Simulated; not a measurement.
# CH6BBrSi, SMILES CB([SiH3])Br: harmonic frequencies at the relaxed geometry

Run with the Python package of the program (0.2.0).

`freq_ch6bbrsi.py`
```python
import itertools

import dft as az
from ase.data import atomic_numbers, covalent_radii
import numpy as np

geometry_ang = [
    ("C", (-0.3933, 1.3109, -0.5649)),
    ("B", (-0.5752, -0.1966, -0.2555)),
    ("Si", (0.7955, -1.1206, 0.7066)),
    ("Br", (-2.116, -1.1909, -0.861)),
    ("H", (0.5133, 1.749, -0.1908)),
    ("H", (-1.291, 1.9156, -0.1155)),
    ("H", (-0.4374, 1.5082, -1.6717)),
    ("H", (0.4984, -2.5194, 0.8754)),
    ("H", (0.997, -0.4847, 2.0853)),
    ("H", (2.0919, -1.0228, -0.005)),
]
mol = az.Crystal.molecule()
for symbol, xyz in geometry_ang:
    mol = mol.atom(symbol, xyz)

model = mol.calculation()
model = model.basis(gaussian="def2-SVP")
model = model.functional("PBE0")
symbols = [site.symbol for site in mol.cartesian_sites]
start = np.array([site.position_ang for site in mol.cartesian_sites], dtype=float)
rep = model.relax(force_tolerance=0.003).run(threads=1, backend="cpu").report
end = np.array(rep["positions_ang"])

radius = [covalent_radii[atomic_numbers[s]] for s in symbols]
span = lambda where, i, j: np.linalg.norm(where[i] - where[j])
bonded = [(i, j) for i, j in itertools.combinations(range(len(symbols)), 2) if min(span(start, i, j), span(end, i, j)) < 1.2 * (radius[i] + radius[j])]
print("pair        before    after (A)")
for i, j in bonded:
    print(f"{symbols[i]}{i}-{symbols[j]}{j}".ljust(10), f"{span(start, i, j):8.4f} {span(end, i, j):8.4f}")

minimum = az.Crystal.molecule()
for symbol, place in zip(symbols, end):
    minimum = minimum.atom(symbol, place.tolist())
vibrating = (
    minimum.calculation()
    .basis(gaussian="def2-SVP")
    .functional("PBE0")
    .phonons(temperatures=(100, 500, 100))
)
vib = vibrating.run(threads=1, backend="cpu").report["vibrations"]
sums = vib["harmonic_sums"]
modes = [m["omega_inv_cm"] for m in sums["modes_at_gamma"] if m["rigid_motion"] == "no"]
print("frequencies (1/cm):", " ".join(f"{w:.0f}" for w in modes))
print("imaginary modes:", sum(w < 0 for w in modes), " zero-point energy:", round(sums["zero_point_energy_ev"], 4), "eV")
print("T (K)   F_vib (eV)   S_vib (meV/K)   C_vib (meV/K)")
for row in zip(sums["temperatures_k"], sums["vibrational_free_energy_ev"], vib["entropy_ev_per_k"], vib["heat_capacity_ev_per_k"]):
    print(f"{row[0]:6.1f} {row[1]:11.4f} {1000 * row[2]:13.4f} {1000 * row[3]:15.4f}")

heavier = vibrating.phonons(masses={"H": 2.014102}).run(threads=1, backend="cpu").report["vibrations"]["harmonic_sums"]
print("deuterated (1/cm):", " ".join(f"{m['omega_inv_cm']:.0f}" for m in heavier["modes_at_gamma"] if m["rigid_motion"] == "no"))
print("zero-point energy falls by", round(sums["zero_point_energy_ev"] - heavier["zero_point_energy_ev"], 4), "eV")
```

Running `python freq_ch6bbrsi.py` prints:
```text
pair        before    after (A)
C0-B1        1.5496   1.5571
C0-H4        1.0742   1.1031
C0-H5        1.1720   1.1079
C0-H6        1.1251   1.0989
B1-Si2       1.9127   2.0304
B1-Br3       1.9311   1.9227
Si2-H7       1.4399   1.4969
Si2-H8       1.5316   1.4985
Si2-H9       1.4821   1.4982
frequencies (1/cm): 40 63 139 244 282 417 538 566 711 781 877 928 941 976 1092 1308 1404 1425 2212 2217 2223 3031 3112 3171
imaginary modes: 0  zero-point energy: 1.779 eV
T (K)   F_vib (eV)   S_vib (meV/K)   C_vib (meV/K)
 100.0      1.7656        0.2947          0.2981
 200.0      1.7221        0.5697          0.5210
 300.0      1.6524        0.8234          0.7427
 400.0      1.5579        1.0644          0.9359
 500.0      1.4400        1.2908          1.0940
deuterated (1/cm): 29 45 126 216 231 379 413 448 592 652 662 669 679 885 919 1007 1023 1181 1576 1601 1605 2184 2295 2351
zero-point energy falls by 0.4295 eV
```

Notes:
- These settings explore the input space; basis and method may be short of convergence.
- The frequencies are harmonic and unscaled, in a modest basis. The result belongs to the one conformer reached from this start, and soft torsions count as harmonic oscillators.
- Wall time of the script: 11 min on 1 thread of Arm Neoverse V1, on a shared host, peak memory 0.33 GiB.

(Lines on the test bed's own set-up are left out of the output.)
